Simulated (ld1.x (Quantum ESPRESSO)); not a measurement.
# Pseudopotential generation for radon: TM semilocal, LDA (PZ), part 2 of 2

Aim: build the potential from the settings below, then test how well it stands in for the atom: other configurations, scattering, ghost states and the plane-wave cutoff that it needs.

ld1.x (Quantum ESPRESSO) 7.5; LDA (PZ), scalar-relativistic. Step numbers count through all parts.

**3. Testing the new file in other configurations**

Input file Rn.test.in:

```
 &input
   title='Rn', zed=86., rel=1, dft='PZ', iswitch=2,
   config='[Xe] 4f14 5d10 6s2 6p6'
 /
 &test
   file_pseudo='Rn.pp', nconf=10,
   configts(1)='5d10 6s2 6p6',
   configts(2)='5d10 6s2 6p5',
   configts(3)='5d10 6s2 6p4',
   configts(4)='5d10 6s2 6p3',
   configts(5)='5d10 6s1 6p6',
   configts(6)='5d10 6s2 6p5.5',
   configts(7)='5d9 6s2 6p6',
   configts(8)='5d10 6s2 6p2',
   configts(9)='5d10 6s2 6p5', lsdts(9)=1,
   configts(10)='5d10 6s2 6p4', lsdts(10)=1
 /
```

Run with:

```console
$ ld1.x < Rn.test.in > Rn.test.out
```

Rn.test.out, the pseudopotential blocks:

```text
     ---------------------- Testing the pseudopotential ----------------------

     Rn
     scalar relativistic calculation

     atomic number is 86.00   valence charge is 18.00
     dft =PZ   lsd =0 sic =0 latt =0  beta=0.20 tr2=1.0E-14
     mesh =1285 r(mesh) =  99.05277 xmin = -7.00 dx = 0.01250

     n l     nl             e AE (Ry)        e PS (Ry)    De AE-PS (Ry)
     3 2     5D   1(10.00)       -3.40981       -3.40982        0.00001
     1 0     6S   1( 2.00)       -1.62969       -1.62970        0.00001
     2 1     6P   1( 6.00)       -0.58037       -0.58038        0.00000

     eps = 8.2E-15  iter = 11

     Etot =  -47088.744520 Ry,  -23544.372260 Ha, -640675.007483 eV
     Etotps =  -218.599964 Ry,    -109.299982 Ha,   -2974.204020 eV

     Ekin =     105.555356 Ry,      52.777678 Ha,    1436.153779 eV
     Encl =    -360.103375 Ry,    -180.051687 Ha,   -4899.456010 eV
     Ehrt =     184.194218 Ry,      92.097109 Ha,    2506.090007 eV
     Ecxc =     -20.651065 Ry,     -10.325532 Ha,    -280.972052 eV
     Epseu=    -127.595098 Ry,     -63.797549 Ha,   -1736.019745 eV

     ---------------------- End of pseudopotential test ----------------------

     ---------------------- Testing the pseudopotential ----------------------

     Rn
     scalar relativistic calculation

     atomic number is 86.00   valence charge is 18.00
     dft =PZ   lsd =0 sic =0 latt =0  beta=0.20 tr2=1.0E-14
     mesh =1285 r(mesh) =  99.05277 xmin = -7.00 dx = 0.01250

     n l     nl             e AE (Ry)        e PS (Ry)    De AE-PS (Ry)
     3 2     5D   1(10.00)       -4.09900       -4.09418       -0.00482
     1 0     6S   1( 2.00)       -2.28528       -2.28415       -0.00113
     2 1     6P   1( 5.00)       -1.18756       -1.18707       -0.00050

     eps = 1.3E-16  iter = 14

     Etot =  -47087.866530 Ry,  -23543.933265 Ha, -640663.061820 eV
     Etotps =  -217.721746 Ry,    -108.860873 Ha,   -2962.255267 eV
     dEtot_ae =       0.877990 Ry
     dEtot_ps =       0.878217 Ry,   Delta E=      -0.000227 Ry

     Ekin =     105.303714 Ry,      52.651857 Ha,    1432.730015 eV
     Encl =    -347.729099 Ry,    -173.864550 Ha,   -4731.095416 eV
     Ehrt =     172.525843 Ry,      86.262922 Ha,    2347.333680 eV
     Ecxc =     -20.046110 Ry,     -10.023055 Ha,    -272.741215 eV
     Epseu=    -127.776095 Ry,     -63.888047 Ha,   -1738.482331 eV

     ---------------------- End of pseudopotential test ----------------------

     ---------------------- Testing the pseudopotential ----------------------

     Rn
     scalar relativistic calculation

     atomic number is 86.00   valence charge is 18.00
     dft =PZ   lsd =0 sic =0 latt =0  beta=0.20 tr2=1.0E-14
     mesh =1285 r(mesh) =  99.05277 xmin = -7.00 dx = 0.01250

     n l     nl             e AE (Ry)        e PS (Ry)    De AE-PS (Ry)
     3 2     5D   1(10.00)       -4.86628       -4.85439       -0.01189  !
     1 0     6S   1( 2.00)       -3.00425       -3.00138       -0.00287
     2 1     6P   1( 4.00)       -1.85311       -1.85174       -0.00137

     eps = 1.0E-14  iter = 15

     Etot =  -47086.351290 Ry,  -23543.175645 Ha, -640642.445929 eV
     Etotps =  -216.206614 Ry,    -108.103307 Ha,   -2941.640839 eV
     dEtot_ae =       2.393230 Ry
     dEtot_ps =       2.393350 Ry,   Delta E=      -0.000120 Ry

     Ekin =     104.938138 Ry,      52.469069 Ha,    1427.756100 eV
     Encl =    -334.003012 Ry,    -167.001506 Ha,   -4544.342478 eV
     Ehrt =     160.295031 Ry,      80.147515 Ha,    2180.924998 eV
     Ecxc =     -19.367557 Ry,      -9.683779 Ha,    -263.509043 eV
     Epseu=    -128.069213 Ry,     -64.034607 Ha,   -1742.470417 eV

     ---------------------- End of pseudopotential test ----------------------

     ---------------------- Testing the pseudopotential ----------------------

     Rn
     scalar relativistic calculation

     atomic number is 86.00   valence charge is 18.00
     dft =PZ   lsd =0 sic =0 latt =0  beta=0.20 tr2=1.0E-14
     mesh =1285 r(mesh) =  99.05277 xmin = -7.00 dx = 0.01250

     n l     nl             e AE (Ry)        e PS (Ry)    De AE-PS (Ry)
     3 2     5D   1(10.00)       -5.69759       -5.67657       -0.02102  !
     1 0     6S   1( 2.00)       -3.77334       -3.76817       -0.00518  !
     2 1     6P   1( 3.00)       -2.56531       -2.56272       -0.00259

     eps = 5.6E-15  iter = 15

     Etot =  -47084.146773 Ry,  -23542.073386 Ha, -640612.451945 eV
     Etotps =  -214.002874 Ry,    -107.001437 Ha,   -2911.657437 eV
     dEtot_ae =       4.597747 Ry
     dEtot_ps =       4.597089 Ry,   Delta E=       0.000658 Ry

     Ekin =     104.472614 Ry,      52.236307 Ha,    1421.422321 eV
     Encl =    -319.190254 Ry,    -159.595127 Ha,   -4342.804646 eV
     Ehrt =     147.831029 Ry,      73.915515 Ha,    2011.343616 eV
     Ecxc =     -18.637587 Ry,      -9.318793 Ha,    -253.577287 eV
     Epseu=    -128.478676 Ry,     -64.239338 Ha,   -1748.041441 eV

     ---------------------- End of pseudopotential test ----------------------

     ---------------------- Testing the pseudopotential ----------------------

     Rn
     scalar relativistic calculation

     atomic number is 86.00   valence charge is 18.00
     dft =PZ   lsd =0 sic =0 latt =0  beta=0.20 tr2=1.0E-14
     mesh =1285 r(mesh) =  99.05277 xmin = -7.00 dx = 0.01250

     n l     nl             e AE (Ry)        e PS (Ry)    De AE-PS (Ry)
     3 2     5D   1(10.00)       -4.21490       -4.21390       -0.00100
     1 0     6S   1( 1.00)       -2.35802       -2.35661       -0.00140
     2 1     6P   1( 6.00)       -1.23771       -1.23645       -0.00126

     eps = 1.2E-15  iter = 14

     Etot =  -47086.757606 Ry,  -23543.378803 Ha, -640647.974143 eV
     Etotps =  -216.613065 Ry,    -108.306532 Ha,   -2947.170889 eV
     dEtot_ae =       1.986914 Ry
     dEtot_ps =       1.986899 Ry,   Delta E=       0.000015 Ry

     Ekin =     106.103061 Ry,      53.051531 Ha,    1443.605690 eV
     Encl =    -345.980727 Ry,    -172.990363 Ha,   -4707.307596 eV
     Ehrt =     170.896436 Ry,      85.448218 Ha,    2325.164466 eV
     Ecxc =     -19.883580 Ry,      -9.941790 Ha,    -270.529889 eV
     Epseu=    -127.748255 Ry,     -63.874128 Ha,   -1738.103560 eV

     ---------------------- End of pseudopotential test ----------------------

     ---------------------- Testing the pseudopotential ----------------------

     Rn
     scalar relativistic calculation

     atomic number is 86.00   valence charge is 18.00
     dft =PZ   lsd =0 sic =0 latt =0  beta=0.20 tr2=1.0E-14
     mesh =1285 r(mesh) =  99.05277 xmin = -7.00 dx = 0.01250

     n l     nl             e AE (Ry)        e PS (Ry)    De AE-PS (Ry)
     3 2     5D   1(10.00)       -3.74343       -3.74132       -0.00211
     1 0     6S   1( 2.00)       -1.94841       -1.94793       -0.00048
     2 1     6P   1( 5.50)       -0.87568       -0.87548       -0.00020

     eps = 2.8E-15  iter = 13

     Etot =  -47088.381439 Ry,  -23544.190719 Ha, -640670.067513 eV
     Etotps =  -218.236746 Ry,    -109.118373 Ha,   -2969.262193 eV
     dEtot_ae =       0.363081 Ry
     dEtot_ps =       0.363218 Ry,   Delta E=      -0.000137 Ry

     Ekin =     105.444783 Ry,      52.722392 Ha,    1434.649362 eV
     Encl =    -354.107886 Ry,    -177.053943 Ha,   -4817.883223 eV
     Ehrt =     178.457835 Ry,      89.228917 Ha,    2428.042534 eV
     Ecxc =     -20.359562 Ry,     -10.179781 Ha,    -277.005952 eV
     Epseu=    -127.671916 Ry,     -63.835958 Ha,   -1737.064914 eV

     ---------------------- End of pseudopotential test ----------------------

     ---------------------- Testing the pseudopotential ----------------------

     Rn
     scalar relativistic calculation

     atomic number is 86.00   valence charge is 18.00
     dft =PZ   lsd =0 sic =0 latt =0  beta=0.20 tr2=1.0E-14
     mesh =1285 r(mesh) =  99.05277 xmin = -7.00 dx = 0.01250

     n l     nl             e AE (Ry)        e PS (Ry)    De AE-PS (Ry)
     3 2     5D   1( 9.00)       -4.46521       -4.47719        0.01197  !
     1 0     6S   1( 2.00)       -2.44147       -2.43973       -0.00174
     2 1     6P   1( 6.00)       -1.27845       -1.27226       -0.00619  !

     eps = 2.9E-16  iter = 16

     Etot =  -47084.819079 Ry,  -23542.409540 Ha, -640621.599142 eV
     Etotps =  -214.665680 Ry,    -107.332840 Ha,   -2920.675370 eV
     dEtot_ae =       3.925441 Ry
     dEtot_ps =       3.934283 Ry,   Delta E=      -0.008843 Ry

     Ekin =      99.506415 Ry,      49.753207 Ha,    1353.853741 eV
     Encl =    -344.473550 Ry,    -172.236775 Ha,   -4686.801417 eV
     Ehrt =     167.931073 Ry,      83.965537 Ha,    2284.818645 eV
     Ecxc =     -19.501954 Ry,      -9.750977 Ha,    -265.337607 eV
     Epseu=    -118.127663 Ry,     -59.063832 Ha,   -1607.208733 eV

     ---------------------- End of pseudopotential test ----------------------

     ---------------------- Testing the pseudopotential ----------------------

     Rn
     scalar relativistic calculation

     atomic number is 86.00   valence charge is 18.00
     dft =PZ   lsd =0 sic =0 latt =0  beta=0.20 tr2=1.0E-14
     mesh =1285 r(mesh) =  99.05277 xmin = -7.00 dx = 0.01250

     n l     nl             e AE (Ry)        e PS (Ry)    De AE-PS (Ry)
     3 2     5D   1(10.00)       -6.58398       -6.55206       -0.03191  !
     1 0     6S   1( 2.00)       -4.58400       -4.57607       -0.00794  !
     2 1     6P   1( 2.00)       -3.31615       -3.31211       -0.00404

     eps = 4.1E-16  iter = 13

     Etot =  -47081.210531 Ry,  -23540.605266 Ha, -640572.502348 eV
     Etotps =  -211.068385 Ry,    -105.534192 Ha,   -2871.731674 eV
     dEtot_ae =       7.533988 Ry
     dEtot_ps =       7.531579 Ry,   Delta E=       0.002410 Ry

     Ekin =     103.919194 Ry,      51.959597 Ha,    1413.892664 eV
     Encl =    -303.461476 Ry,    -151.730738 Ha,   -4128.803720 eV
     Ehrt =     135.355154 Ry,      67.677577 Ha,    1841.600688 eV
     Ecxc =     -17.872857 Ry,      -8.936428 Ha,    -243.172607 eV
     Epseu=    -129.008400 Ry,     -64.504200 Ha,   -1755.248698 eV

     ---------------------- End of pseudopotential test ----------------------

     ---------------------- Testing the pseudopotential ----------------------

     Rn
     scalar relativistic calculation

     atomic number is 86.00   valence charge is 18.00
     dft =PZ   lsd =1 sic =0 latt =0  beta=0.20 tr2=1.0E-14
     mesh =1285 r(mesh) =  99.05277 xmin = -7.00 dx = 0.01250

     n l     nl             e AE (Ry)        e PS (Ry)    De AE-PS (Ry)
     3 2     5D   1( 5.00)       -4.10308       -4.09937       -0.00371
     1 0     6S   1( 1.00)       -2.30145       -2.30130       -0.00015
     2 1     6P   1( 3.00)       -1.20485       -1.20488        0.00002
     3 2     5D   2( 5.00)       -4.09317       -4.08714       -0.00603  !
     1 0     6S   2( 1.00)       -2.26688       -2.26463       -0.00225
     2 1     6P   2( 2.00)       -1.16802       -1.16691       -0.00111

     eps = 3.9E-15  iter = 11

     Etot =  -47087.875718 Ry,  -23543.937859 Ha, -640663.186828 eV
     Etotps =  -217.731226 Ry,    -108.865613 Ha,   -2962.384245 eV
     dEtot_ae =       0.868802 Ry
     dEtot_ps =       0.868737 Ry,   Delta E=       0.000065 Ry

     Ekin =      41.331859 Ry,      20.665930 Ha,     562.348596 eV
     Encl =    -347.743129 Ry,    -173.871564 Ha,   -4731.286292 eV
     Ehrt =     172.538335 Ry,      86.269168 Ha,    2347.503644 eV
     Ecxc =     -20.057013 Ry,     -10.028506 Ha,    -272.889562 eV
     Epseu=     -63.801280 Ry,     -31.900640 Ha,    -868.060631 eV

     ---------------------- End of pseudopotential test ----------------------

     ---------------------- Testing the pseudopotential ----------------------

     Rn
     scalar relativistic calculation

     atomic number is 86.00   valence charge is 18.00
     dft =PZ   lsd =1 sic =0 latt =0  beta=0.20 tr2=1.0E-14
     mesh =1285 r(mesh) =  99.05277 xmin = -7.00 dx = 0.01250

     n l     nl             e AE (Ry)        e PS (Ry)    De AE-PS (Ry)
     3 2     5D   1( 5.00)       -4.87394       -4.86450       -0.00944  !
     1 0     6S   1( 1.00)       -3.03812       -3.03732       -0.00081
     2 1     6P   1( 3.00)       -1.89006       -1.88981       -0.00024
     3 2     5D   2( 5.00)       -4.85181       -4.83700       -0.01481  !
     1 0     6S   2( 1.00)       -2.96059       -2.95500       -0.00558  !
     2 1     6P   2( 1.00)       -1.80551       -1.80256       -0.00295

     eps = 8.7E-15  iter = 12

     Etot =  -47086.393140 Ry,  -23543.196570 Ha, -640643.015335 eV
     Etotps =  -216.249841 Ry,    -108.124920 Ha,   -2942.228969 eV
     dEtot_ae =       2.351379 Ry
     dEtot_ps =       2.350123 Ry,   Delta E=       0.001257 Ry

     Ekin =      40.727162 Ry,      20.363581 Ha,     554.121268 eV
     Encl =    -334.054221 Ry,    -167.027110 Ha,   -4545.039216 eV
     Ehrt =     160.340084 Ry,      80.170042 Ha,    2181.537985 eV
     Ecxc =     -19.416303 Ry,      -9.708152 Ha,    -264.172264 eV
     Epseu=     -63.846563 Ry,     -31.923281 Ha,    -868.676742 eV

     ---------------------- End of pseudopotential test ----------------------
```

The tests as a table, with energies relative to 5d10 6s2 6p6. Spin-polarised rows fill open shells by Hund's rule and count from the unpolarised reference.

| valence configuration | charge | ΔE all-electron (eV) | error AE − PS (meV) |
| --- | --- | --- | --- |
| 5d10 6s2 6p5 | +1 | 11.946 | -3.1 |
| 5d10 6s2 6p4 | +2 | 32.562 | -1.6 |
| 5d10 6s2 6p3 | +3 | 62.556 | +9.0 |
| 5d10 6s1 6p6 | +1 | 27.033 | +0.2 |
| 5d10 6s2 6p5.5 | +0.5 | 4.940 | -1.9 |
| 5d9 6s2 6p6 | +1 | 53.408 | -120 |
| 5d10 6s2 6p2 | +4 | 102.505 | +33 |
| 5d10 6s2 6p5 (spin-polarised) | +1 | 11.821 | +0.9 |
| 5d10 6s2 6p4 (spin-polarised) | +2 | 31.992 | +17 |

**4. Does it scatter like the atom?**

Taken from the files of the generation run. The phase is arctan(r·u′/u) with u = r·R, unwrapped, with energies in Ry. A pole is an energy at which the radial function vanishes at the test radius. The pseudo phase is shifted by a multiple of π to meet the all-electron one at the reference energy. Levels narrower than the energy grid can be missing from the poles. The last column is the largest difference on the grid between −1 and +1 Ry.

| channel | radius (bohr) | reference (Ry) | poles AE | poles PS | window around the reference with phases within 0.05 rad (Ry) | largest difference near zero (rad) |
| --- | --- | --- | --- | --- | --- | --- |
| s | 2.20 | -1.63 | 0.23 | 0.17 | below 2.5 | 0.013 |
| p | 2.20 | -0.58 | 2.73 | 2.50 | below 4.4 | 0.008 |
| d | 2.20 | -3.41 | -3.24 | -3.24 | below 1.6 | 0.018 |

Phases (rad) along the scan:

```tsv
E (Ry)	d AE	d PS	p AE	p PS
-5.00	1.331	1.330	1.328	1.325
-4.48	1.293	1.293	1.308	1.304
-3.96	1.187	1.187	1.281	1.277
-3.44	-1.207	-1.207	1.246	1.242
-2.92	-1.697	-1.697	1.197	1.192
-2.40	-1.768	-1.768	1.122	1.117
-1.88	-1.811	-1.812	0.994	0.989
-1.36	-1.852	-1.853	0.739	0.735
-0.84	-1.900	-1.901	0.158	0.157
-0.32	-1.964	-1.966	-0.660	-0.661
0.20	-2.058	-2.063	-1.109	-1.113
0.72	-2.216	-2.227	-1.311	-1.318
1.24	-2.520	-2.549	-1.420	-1.429
1.76	-3.116	-3.177	-1.488	-1.500
2.28	-3.801	-3.854	-1.537	-1.552
2.80	-4.190	-4.221	-1.575	-1.595
3.32	-4.384	-4.405	-1.607	-1.633
3.84	-4.495	-4.510	-1.636	-1.671
4.36	-4.566	-4.578	-1.664	-1.712
4.88	-4.616	-4.627	-1.694	-1.764
```

**5. Plane-wave convergence, by spherical Bessel functions**

This step uses the generator's waves and projectors in a separate script. Basis: spherical Bessel functions vanishing at 20 bohr, q² up to the cutoff; potential fixed at the reference.

All-electron valence levels (Ry): 6s -1.6297, 5d -3.4098, 6p -0.5804. The lowest levels of each channel (Ry) by cutoff; the last column sums, over occupied levels, occupation times the distance from the level at 400 Ry. A positive value at high cutoff is not a bound level.

```tsv
cutoff (Ry)	s #1	d #1	p #1	Σ f·Δε (mRy)
8	-1.5136	-0.5086	-0.5476	29441.8
12	-1.5786	-1.1594	-0.5692	22674.2
21	-1.5915	-2.3747	-0.5790	10436.6
30	-1.6160	-2.9712	-0.5798	4417.3
40	-1.6240	-3.3065	-0.5803	1045.7
55	-1.6262	-3.4013	-0.5804	93.0
70	-1.6288	-3.4094	-0.5804	6.3
90	-1.6290	-3.4096	-0.5804	3.7
120	-1.6296	-3.4098	-0.5804	0.7
160	-1.6297	-3.4099	-0.5804	0.1
400	-1.6297	-3.4099	-0.5804	0.0
```

The sum stays within 10 mRy from 70 Ry and within 1 mRy from 120 Ry. The sum leaves out empty levels, which can need more. Ghost test: no level below the all-electron spectrum of its channel (s, d, p tested).

**6. Outcome**

What follows sums up all 2 parts.

| quantity | value |
| --- | --- |
| cutoffs for 10 and 1 mRy, occupied levels | 70 Ry and 120 Ry |
| bound ghosts | none found |
| largest test error (AE − PS), unpolarised tests | -120 meV, for 5d9 6s2 6p6 |
| largest phase difference near zero energy, channels read | 0.018 rad |

What this shows: The worst unpolarised test, 5d9 6s2 6p6, is off by 120 meV on 53.4 eV; by total energies transferability rates as fair for so large an energy. That test lies far up in energy; among those under 40 eV, nearer to bonding, the largest error is 3.1 meV. The potential is of middling hardness: the looser tolerance needs 70 Ry. It is free of bound ghosts as far as tested. Near zero energy the phases of the channels with partial waves agree within 0.018 rad. All of this concerns the isolated atom, not yet a solid.

The run behind this took 2 s of wall time on one thread (processor not recorded).
